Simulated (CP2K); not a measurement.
# UBLYP-D3(BJ)/DZVP-MOLOPT-SR-GTH (core potential) run of BSiH3ClO (SMILES [SiH3]O[B]Cl)

Aim: the energy change on altering one bond length of BSiH3ClO at UBLYP-D3(BJ)/DZVP-MOLOPT-SR-GTH (core potential), from 2 runs. 

Program for the calculation: CP2K 2026.2.

**1. The system as given**

The species is BSiH3ClO (7 atoms), meant as a doublet with charge 0. SMILES: `[SiH3]O[B]Cl`. The coordinates come from a PBE0-D4/def2-TZVP relaxation. This is one conformer, not always the lowest.

Bond lengths: Si1–O2 1.667 Å, O2–B3 1.324 Å, B3–Cl4 1.747 Å, Si1–H5 1.480 Å, Si1–H6 1.482 Å, Si1–H7 1.480 Å. Angles: Si1–O2–B3 133.9°, O2–B3–Cl4 123.5°, O2–Si1–H5 107.1°, O2–Si1–H6 109.9°, O2–Si1–H7 107.2°, H5–Si1–H6 110.9°, H5–Si1–H7 110.6°, H6–Si1–H7 110.9°.

**2. The energy at UBLYP-D3(BJ)/DZVP-MOLOPT-SR-GTH (core potential)**

File calc.inp:

```
&FORCE_EVAL
 METHOD QUICKSTEP
 &DFT
  BASIS_SET_FILE_NAME BASIS_MOLOPT
  POTENTIAL_FILE_NAME GTH_POTENTIALS
  MULTIPLICITY 2
  UKS T
  &QS
   METHOD GPW
   EPS_DEFAULT 1.0E-10
  &END QS
  &MGRID
   CUTOFF 400
   REL_CUTOFF 50
   NGRIDS 4
  &END MGRID
  &POISSON
   PERIODIC NONE
   POISSON_SOLVER MULTIPOLE
  &END POISSON
  &SCF
   SCF_GUESS ATOMIC
   EPS_SCF 1.0E-05
   MAX_SCF 40
   &OT
    MINIMIZER DIIS
    PRECONDITIONER FULL_ALL
   &END OT
   &OUTER_SCF
    EPS_SCF 1.0E-05
    MAX_SCF 2
   &END OUTER_SCF
  &END SCF
  &XC
   &XC_FUNCTIONAL BLYP
   &END XC_FUNCTIONAL
   &VDW_POTENTIAL
    POTENTIAL_TYPE PAIR_POTENTIAL
    &PAIR_POTENTIAL
     TYPE DFTD3(BJ)
     PARAMETER_FILE_NAME dftd3.dat
     REFERENCE_FUNCTIONAL BLYP
     R_CUTOFF 15
    &END PAIR_POTENTIAL
   &END VDW_POTENTIAL
  &END XC
  &PRINT
   &MOMENTS
    PERIODIC F
    REFERENCE COM
    MAX_MOMENT 1
   &END MOMENTS
   &MO_CUBES
    NLUMO 2
    NHOMO -1
    WRITE_CUBE F
   &END MO_CUBES
   &HIRSHFELD OFF
   &END HIRSHFELD
  &END PRINT
 &END DFT
 &SUBSYS
  &CELL
   ABC 10.2 11.4 9.9
   PERIODIC NONE
  &END CELL
  &COORD
   Si    -0.573000     0.775400     0.374800
   O      0.044900    -0.648400    -0.233600
   B      1.256200    -1.042100    -0.596600
   Cl     1.605000    -2.636800    -1.219100
   H     -1.201300     0.456800     1.676100
   H      0.515600     1.766600     0.541200
   H     -1.586300     1.260400    -0.588400
  &END COORD
  &TOPOLOGY
   &CENTER_COORDINATES
   &END CENTER_COORDINATES
  &END TOPOLOGY
  &KIND Si
   BASIS_SET DZVP-MOLOPT-SR-GTH-q4
   POTENTIAL GTH-BLYP-q4
  &END KIND
  &KIND O
   BASIS_SET DZVP-MOLOPT-SR-GTH-q6
   POTENTIAL GTH-BLYP-q6
  &END KIND
  &KIND B
   BASIS_SET DZVP-MOLOPT-SR-GTH-q3
   POTENTIAL GTH-BLYP-q3
  &END KIND
  &KIND Cl
   BASIS_SET DZVP-MOLOPT-SR-GTH-q7
   POTENTIAL GTH-BLYP-q7
  &END KIND
  &KIND H
   BASIS_SET DZVP-MOLOPT-SR-GTH-q1
   POTENTIAL GTH-BLYP-q1
  &END KIND
 &END SUBSYS
&END FORCE_EVAL

&GLOBAL
 PROJECT calc
 RUN_TYPE ENERGY
 PRINT_LEVEL MEDIUM
&END GLOBAL
```

The run is started by

```
$ OMP_NUM_THREADS=1 cp2k.psmp -i calc.inp > calc.out 2>&1
```

What it wrote:

```text
CP2K| version string:                                       CP2K version 2026.2
[...]
 GLOBAL| Method name                                                        CP2K
[...]
 GLOBAL| Run type                                                         ENERGY
[...]
 DFT| Spin unrestricted (spin-polarized) Kohn-Sham calculation               UKS
 DFT| Multiplicity                                                             2
[...]
 DFT| Charge                                                                   0
[...]
 FUNCTIONAL| BECKE88:
 FUNCTIONAL| LYP:
[...]
 QS| Method:                                                                 GPW
[...]
 QS| Density cutoff [a.u.]:                                                200.0
[...]
 QS| Relative density cutoff [a.u.]:                                        25.0
[...]
                             - Atoms:                                          7
[...]
                             - Spherical basis functions:                     67
[...]
 Number of electrons:                                                         12
[...]
     1 OT DIIS     0.15E+00    3.8     0.11281644       -37.3114451585 -3.73E+01
[...]
    22 OT DIIS     0.15E+00    3.3     0.00000917       -39.4651345253 -6.13E-08
  *** SCF run converged in    22 steps ***
[...]
  Overlap energy of the core charge distribution:               0.00000238818383
  Self energy of the core charge distribution:                -95.90969759316339
  Core Hamiltonian energy:                                     25.53073129709774
  Hartree energy:                                              40.61041065150786
  Exchange-correlation energy:                                 -9.68520133315090
  Dispersion energy:                                           -0.01137993579350
  Total energy:                                               -39.46513452531835
[...]
                     Mulliken Population Analysis
 #  Atom  Element  Kind  Atomic population (alpha,beta) Net charge  Spin moment
       1     Si       1         1.912038     1.914660     0.173303    -0.002622
       2     O        2         3.123389     3.103039    -0.226428     0.020350
       3     B        3         1.936230     1.032795     0.030975     0.903434
       4     Cl       4         3.584103     3.506427    -0.090530     0.077676
       5     H        5         0.480465     0.480780     0.038755    -0.000315
       6     H        5         0.483315     0.481478     0.035207     0.001838
       7     H        5         0.480461     0.480821     0.038718    -0.000360
 # Total charge and spin       12.000000    11.000000     0.000000     1.000000
[...]
  Dipole moment [Debye]
    X= -0.1040276E+01 Y=  0.1497938E+01 Z=  0.7154003E+00  Total=      1.9590277
[...]
 HOMO - LUMO gap [eV] :    5.557221
 ENERGY| Total FORCE_EVAL ( QS ) energy [hartree]            -39.465134525318348
[...]
```

It took 84 s on 1 thread of AMD EPYC 7R43 (Zen 3), shared host; peak memory 1.2 GiB.

**3. The distorted shape**

File calc.inp:

```
&GLOBAL
  PROJECT_NAME calc
  RUN_TYPE ENERGY
  PRINT_LEVEL MEDIUM
&END GLOBAL
&FORCE_EVAL
  METHOD Quickstep
  &DFT
    BASIS_SET_FILE_NAME BASIS_MOLOPT
    POTENTIAL_FILE_NAME GTH_POTENTIALS
    MULTIPLICITY 2
    UKS T
    ! Quickstep
    &QS
      METHOD GPW
      EPS_DEFAULT 1.0E-10
    &END QS
    &MGRID
      CUTOFF 400
      REL_CUTOFF 50
      NGRIDS 4
    &END MGRID
    ! cluster boundary conditions
    &POISSON
      PERIODIC NONE
      POISSON_SOLVER MULTIPOLE
    &END POISSON
    &SCF
      SCF_GUESS ATOMIC
      EPS_SCF 1.0E-05
      MAX_SCF 40
      &OT
        MINIMIZER DIIS
        PRECONDITIONER FULL_ALL
      &END OT
      &OUTER_SCF
        EPS_SCF 1.0E-05
        MAX_SCF 2
      &END OUTER_SCF
    &END SCF
    ! exchange and correlation
    &XC
      &XC_FUNCTIONAL BLYP
      &END XC_FUNCTIONAL
      &VDW_POTENTIAL
        POTENTIAL_TYPE PAIR_POTENTIAL
        &PAIR_POTENTIAL
          TYPE DFTD3(BJ)
          PARAMETER_FILE_NAME dftd3.dat
          REFERENCE_FUNCTIONAL BLYP
          R_CUTOFF 15
        &END PAIR_POTENTIAL
      &END VDW_POTENTIAL
    &END XC
    &PRINT
      &MOMENTS
        PERIODIC F
        REFERENCE COM
        MAX_MOMENT 1
      &END MOMENTS
      &MO_CUBES
        NLUMO 2
        NHOMO -1
        WRITE_CUBE F
      &END MO_CUBES
      &HIRSHFELD OFF
      &END HIRSHFELD
    &END PRINT
  &END DFT
  &SUBSYS
    ! box in angstrom
    &CELL
      ABC 10.3 11.9 10.1
      PERIODIC NONE
    &END CELL
    &COORD
      Si     4.515329     7.399712     5.289678
      O      5.133228     5.975912     4.681278
      B      6.344529     5.582212     4.318278
      Cl     6.797972     3.509088     3.509022
      H      3.887029     7.081112     6.590978
      H      5.603928     8.390912     5.456078
      H      3.502028     7.884712     4.326478
    &END COORD
    &KIND Si
      BASIS_SET DZVP-MOLOPT-SR-GTH-q4
      POTENTIAL GTH-BLYP-q4
    &END KIND
    &KIND O
      BASIS_SET DZVP-MOLOPT-SR-GTH-q6
      POTENTIAL GTH-BLYP-q6
    &END KIND
    &KIND B
      BASIS_SET DZVP-MOLOPT-SR-GTH-q3
      POTENTIAL GTH-BLYP-q3
    &END KIND
    &KIND Cl
      BASIS_SET DZVP-MOLOPT-SR-GTH-q7
      POTENTIAL GTH-BLYP-q7
    &END KIND
    &KIND H
      BASIS_SET DZVP-MOLOPT-SR-GTH-q1
      POTENTIAL GTH-BLYP-q1
    &END KIND
  &END SUBSYS
&END FORCE_EVAL
```

The run is started by

```
$ OMP_NUM_THREADS=1 cp2k.psmp -i calc.inp > calc.out 2>&1
```

What it wrote, shortened:

```text
CP2K| version string:                                       CP2K version 2026.2
[...]
 GLOBAL| Method name                                                        CP2K
[...]
 GLOBAL| Run type                                                         ENERGY
[...]
 DFT| Spin unrestricted (spin-polarized) Kohn-Sham calculation               UKS
 DFT| Multiplicity                                                             2
[...]
 DFT| Charge                                                                   0
[...]
 FUNCTIONAL| BECKE88:
 FUNCTIONAL| LYP:
[...]
 QS| Method:                                                                 GPW
[...]
 QS| Density cutoff [a.u.]:                                                200.0
[...]
 QS| Relative density cutoff [a.u.]:                                        25.0
[...]
                             - Atoms:                                          7
[...]
                             - Spherical basis functions:                     67
[...]
 Number of electrons:                                                         12
[...]
     1 OT DIIS     0.15E+00    3.2     0.11401791       -37.1600339733 -3.72E+01
[...]
    32 OT DIIS     0.15E+00    3.7     0.00000975       -39.4293127454 -5.78E-08
  *** SCF run converged in    32 steps ***
[...]
  Overlap energy of the core charge distribution:               0.00000224944248
  Self energy of the core charge distribution:                -95.90969759316339
  Core Hamiltonian energy:                                     25.22533631614381
  Hartree energy:                                              40.84317570892912
  Exchange-correlation energy:                                 -9.57725913389998
  Dispersion energy:                                           -0.01087029280789
  Total energy:                                               -39.42931274535585
[...]
                     Mulliken Population Analysis
 #  Atom  Element  Kind  Atomic population (alpha,beta) Net charge  Spin moment
       1     Si       1         1.896808     1.903347     0.199845    -0.006539
       2     O        2         3.099952     3.092209    -0.192162     0.007743
       3     B        3         1.806932     1.052313     0.140754     0.754619
[...]
  Dipole moment [Debye]
    X= -0.2034049E+01 Y=  0.4041136E+01 Z=  0.1793312E+01  Total=      4.8666312
[...]
 HOMO - LUMO gap [eV] :    2.636758
 ENERGY| Total FORCE_EVAL ( QS ) energy [hartree]            -39.429312745355851
[...]
```

Wall time 2 min (1 thread of AMD EPYC 7R43 (Zen 3), shared host); peak memory 1.2 GiB.

**4. What came out**

At UBLYP-D3(BJ)/DZVP-MOLOPT-SR-GTH (core potential):

| quantity | value |
| --- | --- |
| first shape: total energy | -39.46513 Eh |
| first shape: dipole moment | 1.96 D |
| first shape: HOMO energy (highest over α and β) | -4.40 eV |
| first shape: LUMO energy (lowest over α and β) | -2.03 eV |
| first shape: dispersion energy | -29.88 kJ/mol |
| first shape: ⟨S²⟩ | 0.752 |
| distorted shape: total energy | -39.42931 Eh |
| distorted shape: dipole moment | 4.87 D |
| distorted shape: HOMO energy (highest over α and β) | -5.66 eV |
| distorted shape: LUMO energy (lowest over α and β) | -3.78 eV |
| distorted shape: dispersion energy | -28.54 kJ/mol |
| distorted shape: ⟨S²⟩ | 0.756 |
| energy change with the B3–Cl4 bond stretched from 1.747 to 2.271 Å | 0.975 eV |

With the B3–Cl4 bond stretched from 1.747 to 2.271 Å the energy rises by 0.97 eV (94.1 kJ/mol). The first shape isn't relaxed at this level, so the change isn't measured from a minimum.
